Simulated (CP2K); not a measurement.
# IPEA1-xTB run of SiHSF3 (SMILES F[Si](F)(F)S)

Aim: the energy difference between two shapes of SiHSF3 at IPEA1-xTB, from 2 runs. 

The results are computed with CP2K 2026.2.

4 further runs of the same task are left out: 2 that didn't finish, 2 set aside as unsound or not needed.

### 1 Starting point

SiHSF3: 6 atoms, total charge 0, spin state singlet. SMILES: `F[Si](F)(F)S`. Geometry: relaxed at PBE0-D4/def2-TZVP.

Bond lengths: F1–Si2 1.571 Å, Si2–F3 1.574 Å, Si2–F4 1.573 Å, Si2–S5 2.089 Å, S5–H6 1.346 Å. Angles: F1–Si2–F3 108.6°, F1–Si2–F4 108.6°, F1–Si2–S5 107.7°, F3–Si2–F4 106.1°, F3–Si2–S5 112.9°, F4–Si2–S5 112.9°, Si2–S5–H6 92.3°.

### 2 The energy at IPEA1-xTB

molecule.xyz reads:

```xyz
6

F      0.466800    -0.998900     1.589500
Si     0.253700    -0.377400     0.162100
F     -0.333300    -1.487500    -0.786100
F      1.659400     0.005000    -0.432600
S     -1.016800     1.267900     0.370500
H     -0.987600     1.526900    -0.949600
```

gas.inp reads:

```
&FORCE_EVAL
   METHOD QS
   &DFT
      &QS
         METHOD XTB
         EPS_DEFAULT 1.0E-10
         &XTB
            GFN_TYPE TBLITE
            &TBLITE
               METHOD IPEA1
            &END TBLITE
            CHECK_ATOMIC_CHARGES F
         &END XTB
      &END QS
      &POISSON
         PERIODIC NONE
         POISSON_SOLVER ANALYTIC
      &END POISSON
      &SCF
         SCF_GUESS ATOMIC
         EPS_SCF 1.0E-06
         MAX_SCF 150
         ADDED_MOS 2
         &DIAGONALIZATION
            ALGORITHM STANDARD
         &END DIAGONALIZATION
         &MIXING
            METHOD DIRECT_P_MIXING
            ALPHA 0.4
         &END MIXING
      &END SCF
      &PRINT
         &MOMENTS
            PERIODIC F
            REFERENCE COM
            MAX_MOMENT 1
         &END MOMENTS
         &MO ON
            ENERGIES T
            OCCUPATION_NUMBERS T
            NDIGITS 6
            &EACH
               QS_SCF 0
            &END EACH
            ADD_LAST NUMERIC
         &END MO
         &HIRSHFELD OFF
         &END HIRSHFELD
      &END PRINT
   &END DFT
   &SUBSYS
      &CELL
         ABC 12.7 13 12.5
         PERIODIC NONE
      &END CELL
      &TOPOLOGY
         COORD_FILE_NAME molecule.xyz
         COORD_FILE_FORMAT XYZ
         &CENTER_COORDINATES
         &END CENTER_COORDINATES
      &END TOPOLOGY
   &END SUBSYS
&END FORCE_EVAL

&GLOBAL
   PROJECT_NAME gas
   RUN_TYPE ENERGY
   PRINT_LEVEL MEDIUM
&END GLOBAL
```

Started as:

```
OMP_NUM_THREADS=1 cp2k.psmp -i gas.inp > gas.out 2>&1
```

What it wrote:

```text
CP2K| version string:                                       CP2K version 2026.2
[...]
 GLOBAL| Method name                                                        CP2K
[...]
 GLOBAL| Run type                                                         ENERGY
[...]
                             - Atoms:                                          6
[...]
                             - Spherical basis functions:                     35
[...]
 Number of electrons:                                                         32
[...]
  *** SCF run converged in    16 steps ***
[...]
  Fermi energy:                                                -0.22915225838411
[...]
 TB_DIPOLE| Moment [Debye]         -0.73634274       1.15990695      -0.79383196
 TB_DIPOLE| Derivative [a.u.]       0.00000000       0.00000000       0.00000000
[...]
 ENERGY| Total FORCE_EVAL ( QS ) energy [hartree]            -22.713248706966223
[...]
```

Wall time 1.3 s (1 thread of AMD EPYC 7R43 (Zen 3), shared host); peak memory 0.19 GiB.

### 3 The distorted shape

molecule.xyz reads:

```xyz
6

F      0.454769    -1.042688     1.646100
Si     0.352693    -0.191106     0.203199
F     -0.278100    -1.471821    -0.711329
F      1.700410    -0.083786    -0.510308
S     -1.027543     1.307445     0.439759
H     -1.031594     1.511245    -0.873704
```

gas.inp reads:

```
&FORCE_EVAL
  METHOD QUICKSTEP
  &DFT
    CHARGE 0
    MULTIPLICITY 1
    &QS
      METHOD XTB
      EPS_DEFAULT 1.0E-10
      &XTB
        GFN_TYPE TBLITE
        &TBLITE
          METHOD IPEA1
        &END TBLITE
        CHECK_ATOMIC_CHARGES F
      &END XTB
    &END QS
    &POISSON
      PERIODIC NONE
      POISSON_SOLVER ANALYTIC
    &END POISSON
    &SCF
      SCF_GUESS ATOMIC
      EPS_SCF 1.0E-06
      MAX_SCF 150
      ADDED_MOS 2
      &DIAGONALIZATION
        ALGORITHM STANDARD
      &END DIAGONALIZATION
      &MIXING
        METHOD DIRECT_P_MIXING
        ALPHA 0.4
      &END MIXING
    &END SCF
    &PRINT
      &MOMENTS
        PERIODIC F
        REFERENCE COM
        MAX_MOMENT 1
      &END MOMENTS
      &MO ON
        ENERGIES T
        OCCUPATION_NUMBERS T
        NDIGITS 6
        &EACH
          QS_SCF 0
        &END EACH
        ADD_LAST NUMERIC
      &END MO
      &HIRSHFELD OFF
      &END HIRSHFELD
    &END PRINT
  &END DFT
  &SUBSYS
    &CELL
      ABC [angstrom] 12.7 13 12.5
      PERIODIC NONE
    &END CELL
    &TOPOLOGY
      COORD_FILE_NAME molecule.xyz
      COORD_FILE_FORMAT XYZ
      &CENTER_COORDINATES
      &END CENTER_COORDINATES
    &END TOPOLOGY
  &END SUBSYS
&END FORCE_EVAL
&GLOBAL
  PROJECT gas
  RUN_TYPE ENERGY
  PRINT_LEVEL MEDIUM
&END GLOBAL
```

Started as:

```
OMP_NUM_THREADS=1 cp2k.psmp -i gas.inp > gas.out 2>&1
```

What it wrote:

```text
CP2K| version string:                                       CP2K version 2026.2
[...]
 GLOBAL| Method name                                                        CP2K
[...]
 GLOBAL| Run type                                                         ENERGY
[...]
                             - Atoms:                                          6
[...]
                             - Spherical basis functions:                     35
[...]
 Number of electrons:                                                         32
[...]
  *** SCF run converged in    20 steps ***
[...]
  Fermi energy:                                                -0.24705537892217
[...]
 TB_DIPOLE| Moment [Debye]         -0.61322282       2.73038186      -0.87041459
 TB_DIPOLE| Derivative [a.u.]       0.00000000       0.00000000       0.00000000
[...]
 ENERGY| Total FORCE_EVAL ( QS ) energy [hartree]            -22.692402712566913
[...]
```

Wall time 1.3 s (1 thread of AMD EPYC 7R43 (Zen 3), shared host); peak memory 0.18 GiB.

### 4 Results

At IPEA1-xTB:

| quantity | value |
| --- | --- |
| first shape: total energy | -22.71325 Eh |
| first shape: dipole moment (from atomic charges alone) | 1.59 D |
| first shape: HOMO energy | -11.81 eV |
| first shape: LUMO energy | -5.36 eV |
| first shape: HOMO–LUMO gap | 6.45 eV |
| distorted shape: total energy | -22.69240 Eh |
| distorted shape: dipole moment (from atomic charges alone) | 2.93 D |
| distorted shape: HOMO energy | -12.19 eV |
| distorted shape: LUMO energy | -5.84 eV |
| distorted shape: HOMO–LUMO gap | 6.35 eV |
| energy change with the atoms displaced | 0.567 eV |

In words: With the atoms displaced the energy rises by 0.57 eV (54.7 kJ/mol). The first shape isn't relaxed at this level, so the change isn't measured from a minimum. The dipole (first shape) comes from point charges on the atoms alone, without atomic dipoles, so it is partial. The dipole (distorted shape) comes from point charges on the atoms alone, without atomic dipoles, so it is partial.
